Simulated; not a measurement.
# Rb2PdAuC6N6: what a guessed cell relaxes into, part 3 of 4

The task: take a trial cell of Rb2PdAuC6N6 to zero force and stress.

DFT PBE, scalar-relativistic, plane waves, PAW. Earlier steps stand in the parts before.

## 5. Spin check on a coarse mesh

input.yaml

```yaml
crystal:
  lattice:
    - [0.0, 5.6805191222, 5.6805191222]
    - [5.6805191222, 0.0, 5.6805191222]
    - [5.6805191222, 5.6805191222, 0.0]
  atoms:
    - { symbol: Rb, position: [0.25, 0.25, 0.25] }
    - { symbol: Rb, position: [0.75, 0.75, 0.75] }
    - { symbol: Pd, position: [0.5, 0.5, 0.5], spin: 1.0 }
    - { symbol: C, position: [0.7978327028, 0.2021672972, 0.2021672972] }
    - { symbol: C, position: [0.2021672972, 0.7978327028, 0.2021672972] }
    - { symbol: C, position: [0.2021672972, 0.2021672972, 0.7978327028] }
    - { symbol: C, position: [0.2021672972, 0.7978327028, 0.7978327028] }
    - { symbol: C, position: [0.7978327028, 0.2021672972, 0.7978327028] }
    - { symbol: C, position: [0.7978327028, 0.7978327028, 0.2021672972] }
    - { symbol: Au, position: [0.0, 0.0, 0.0], spin: 1.0 }
    - { symbol: "N", position: [0.6943009252, 0.3056990748, 0.3056990748] }
    - { symbol: "N", position: [0.3056990748, 0.6943009252, 0.3056990748] }
    - { symbol: "N", position: [0.3056990748, 0.3056990748, 0.6943009252] }
    - { symbol: "N", position: [0.3056990748, 0.6943009252, 0.6943009252] }
    - { symbol: "N", position: [0.6943009252, 0.3056990748, 0.6943009252] }
    - { symbol: "N", position: [0.6943009252, 0.6943009252, 0.3056990748] }
basis:
  ecutwfc: 420
kpoints:
  mp_grid: { grid: [4, 4, 4] }
hamiltonian:
  xc: pbe
scf:
  occupations: { method: gaussian, width: 0.1 }
  lower_state_search: "off"
output:
  forces: true
  stress: true
  eigenvalues: true
  populations: true
magnetization:
  spin_polarized: true
```

Run with:

```
dft run input.yaml --threads 1 --pin off --max-ram 2560MiB --backend cpu --events-out ev --progress --plain --runs-dir out
```

What it wrote:

```text
[... 63 lines left out ...]
SCF 1 converged in 24 iterations: F = -30459.262582 eV  dr2 = 4.49e-8
SCF converged after 24 iterations
Magnetization: 0.9723 μB (54.9861 up, 54.0139 down)
Absolute magnetization: 1.8765 μB (∫|ρ↑−ρ↓|, with the PAW one-centre terms)
Spin contamination: 0.2302 ħ² per cell (⟨S²⟩ above its minimum at these occupations)
Per-site moments (μB) at R_I (Å): [(-0.0001844499377845422, 1.6719976031571193), (-0.00018444993778492791, 1.6719976031571193), (0.9136952588421969, 0.9105773498742952), (-0.00821932067389947, 0.4851942499900301), (-0.008219320673899437, 0.4851942499900301), (-0.008219320673899473, 0.4851942499900301), (-0.00821932067389943, 0.4851942499900299), (-0.008219320673899402, 0.4851942499900299), (-0.008219320673899456, 0.4851942499900299), (-0.17482925037545383, 0.9474425380431747), (0.03179315657571725, 0.4851942499900301), (0.03179315657571724, 0.4851942499900301), (0.03179315657571727, 0.4851942499900301), (0.03179315657571723, 0.4851942499900299), (0.03179315657571724, 0.4851942499900299), (0.031793156575717255, 0.4851942499900299)]
Free energy (F): -30459.262582 eV
Harris-Foulkes:  -30459.262582 eV  (|F-HF|=2.57e-8)
Internal energy: -30459.245193 eV  (E = F + TS)
E sigma→0 (E₀):  -30459.253887 eV
Entropy (-TS):   -0.017389 eV (-1.087 meV/atom)
Fermi energy:    3.856493 eV
--- Per-component energies (eV) ---
  E_band       = -1438.929707
  E_kinetic    = 2766.073137
  E_local      = -13014.592506  (includes V_loc(G=0)·N_el)
  E_nonlocal   = 1094.837388
  E_hartree    = 5085.758188
  E_xc         = -1283.181920
  E_vxc        = -1542.758516  (∫ρ·V_xc dr)
  E_paw        = -20048.899983  (= ΣΔE_a)
  E_vpaw       = -914.020906  (= ΣTr[D̂ρ^β])
  E_aug_tail   = 0.002243  (compensation charges beyond the density's cutoff)
  E_ewald      = -5059.241739
  E_smearing   = -0.017389  (= −TS)
  E_closure    = 0.000000  (closes the sum)
  Σ components = -30459.262582   (vs F -30459.262582, Δ=0.00e0)
--- Forces (eV/Å), atoms counted from 1 ---
  atom   1  Rb     0.00000000     0.00000000     0.00000000
  atom   2  Rb     0.00000000     0.00000000     0.00000000
  atom   3  Pd     0.00000000    -0.00000000    -0.00000000
  atom   4  C      0.18550770    -0.00000000     0.00000000
  atom   5  C      0.00000000     0.18550770    -0.00000000
  atom   6  C      0.00000000     0.00000000     0.18550770
  atom   7  C     -0.18550770    -0.00000000    -0.00000000
  atom   8  C     -0.00000000    -0.18550770     0.00000000
  atom   9  C      0.00000000     0.00000000    -0.18550770
  atom  10  Au    -0.00000000     0.00000000     0.00000000
  atom  11  N     -0.08462039    -0.00000000     0.00000000
  atom  12  N      0.00000000    -0.08462039    -0.00000000
  atom  13  N     -0.00000000    -0.00000000    -0.08462039
  atom  14  N      0.08462039     0.00000000    -0.00000000
  atom  15  N     -0.00000000     0.08462039    -0.00000000
  atom  16  N      0.00000000     0.00000000     0.08462039
  max |Σ_I F_I| component: 1.25e-16 eV/Å
--- Stress (GPa, compression-positive) ---
        0.058941       0.000000      -0.000000
        0.000000       0.058941      -0.000000
        0.000000      -0.000000       0.058941
  P = ⅓ Tr σ = 0.0589 GPa (0.589 kbar)
--- Band table (eV; the first three rows and the last of 16) ---
  k-point 0 ↑: bands = ["-102.2726", "-81.8201", "-53.7016", "-53.7016", "-53.7016", "-47.5483", "-47.5483", "-47.5483", "-24.7387", "-24.7381", "-14.9789", "-14.8472", "-14.8472", "-14.8472", "-14.8222", "-14.8222", "-8.7848", "-8.7848", "-8.7848", "-8.7747", "-8.7747", "-8.7747", "-5.5584", "-4.5348", "-4.5348", "-3.8235", "-3.8235", "-3.8235", "-3.5196", "-2.8960", "-2.8960", "-2.1005", "-2.1005", "-2.1005", "-1.1093", "-1.1093", "-1.1093", "-0.9278", "-0.9278", "-0.9278", "-0.8267", "-0.8267", "-0.8267", "-0.5998", "-0.5998", "-0.5998", "-0.5803", "-0.5803", "-0.5803", "1.0316", "1.0316", "1.0316", "2.4599", "2.4599", "4.1214", "4.1214", "5.4294", "6.4994", "6.4994", "6.4994", "6.6826", "6.6826", "6.6826", "7.3325", "7.4831", "7.4831", "7.4831", "7.8043", "7.8043", "8.6177", "8.6177", "8.6177"]
  k-point 1 ↑: bands = ["-102.2726", "-81.8201", "-53.7016", "-53.7016", "-53.7016", "-47.5483", "-47.5483", "-47.5483", "-24.7386", "-24.7382", "-14.9673", "-14.8598", "-14.8442", "-14.8442", "-14.8253", "-14.8253", "-8.7828", "-8.7828", "-8.7812", "-8.7756", "-8.7756", "-8.7741", "-5.4175", "-4.4810", "-4.4810", "-4.4109", "-3.9723", "-3.9723", "-2.9439", "-2.6763", "-2.6763", "-2.0611", "-2.0125", "-2.0125", "-1.3913", "-1.3534", "-1.3534", "-1.1962", "-1.1962", "-0.9641", "-0.9034", "-0.9034", "-0.8831", "-0.6314", "-0.5354", "-0.5354", "-0.3543", "-0.3214", "-0.3214", "0.9993", "0.9993", "1.0007", "2.7005", "2.7005", "3.9573", "3.9573", "5.7463", "6.5195", "6.6107", "6.6334", "6.6334", "6.7258", "6.7258", "7.3939", "7.4209", "7.4209", "7.6159", "8.0064", "8.0064", "8.3021", "8.3021", "8.4765"]
  k-point 2 ↑: bands = ["-102.2726", "-81.8201", "-53.7016", "-53.7016", "-53.7016", "-47.5483", "-47.5483", "-47.5483", "-24.7384", "-24.7384", "-14.9522", "-14.8760", "-14.8395", "-14.8395", "-14.8302", "-14.8302", "-8.7788", "-8.7788", "-8.7784", "-8.7784", "-8.7760", "-8.7752", "-5.0461", "-4.9815", "-4.3928", "-4.3928", "-4.1325", "-4.1325", "-2.5599", "-2.4146", "-2.4146", "-1.9762", "-1.8120", "-1.8120", "-1.7213", "-1.7213", "-1.6956", "-1.4569", "-1.4569", "-1.0949", "-0.8394", "-0.8394", "-0.8004", "-0.7206", "-0.5749", "-0.5749", "-0.1862", "-0.1513", "-0.1513", "0.9607", "0.9607", "0.9623", "3.0426", "3.0426", "3.6878", "3.6878", "6.3475", "6.3816", "6.6359", "6.7056", "6.7056", "6.8687", "6.8687", "7.0841", "7.4638", "7.4638", "7.8202", "7.8529", "7.8529", "8.2634", "8.4747", "8.4747"]
  k-point 7 ↓: bands = ["-102.3873", "-80.9824", "-53.8386", "-53.8386", "-53.8386", "-46.6931", "-46.6931", "-46.6931", "-24.7385", "-24.7385", "-14.8989", "-14.8205", "-14.8018", "-14.8018", "-14.7838", "-14.7790", "-8.7820", "-8.7811", "-8.7775", "-8.7775", "-8.7716", "-8.7716", "-5.1171", "-4.9489", "-4.2164", "-4.1918", "-3.6863", "-3.6863", "-2.9422", "-2.9102", "-2.3934", "-1.9767", "-1.9767", "-1.6610", "-1.6037", "-1.5151", "-1.5151", "-1.5069", "-1.3418", "-1.3418", "-0.9339", "-0.7522", "-0.7522", "-0.6530", "-0.2988", "-0.2988", "-0.1996", "-0.1996", "-0.0253", "1.3229", "1.3229", "1.3648", "3.2078", "3.2634", "4.1834", "4.2211", "6.4263", "6.4263", "6.8028", "6.8937", "6.8937", "7.0683", "7.1130", "7.1144", "7.1144", "7.4107", "7.4107", "7.6672", "8.0043", "8.1819", "8.1819", "8.2484"]
--- Löwdin populations: 16 sites ---
  site symbol       q [e]    m [muB]
     0     Rb      8.1462    -0.0002
     1     Rb      8.1462    -0.0002
     2     Pd     16.6661     0.8605
     3      C      4.2098    -0.0505
     4      C      4.2098    -0.0505
     5      C      4.2098    -0.0505
     6      C      4.2098    -0.0505
     7      C      4.2098    -0.0505
     8      C      4.2098    -0.0505
     9     Au     17.9354    -0.1512
    10      N      5.3352     0.0874
    11      N      5.3352     0.0874
    12      N      5.3352     0.0874
    13      N      5.3352     0.0874
    14      N      5.3352     0.0874
    15      N      5.3352     0.0874
  spilling = 0.007671 (of n_electrons = 109.000000)
```

It took 40 s on 1 thread of Intel Xeon Platinum 8488C (Sapphire Rapids), shared host; peak memory 0.92 GiB.

By site:

```csv
atom,moment in the atom's sphere (μB),Löwdin electrons
Rb1,0.00,8.15
Rb2,0.00,8.15
Pd3,0.91,16.67
C4,-0.01,4.21
C5,-0.01,4.21
C6,-0.01,4.21
C7,-0.01,4.21
C8,-0.01,4.21
C9,-0.01,4.21
Au10,-0.17,17.94
N11,0.03,5.34
N12,0.03,5.34
N13,0.03,5.34
N14,0.03,5.34
N15,0.03,5.34
N16,0.03,5.34
```

The Löwdin counts miss 0.84 of the 109 electrons, which the atomic orbitals do not span, so they are no charges.

The same cell is solved with trial moments on Au and Pd. The largest site moment that stays is 0.91 μB and the cell's total 0.97 μB. The workflow keeps spin only above 0.25 μB on a site, so spin is kept from here on.

(Part 3 of 4 ends here.)
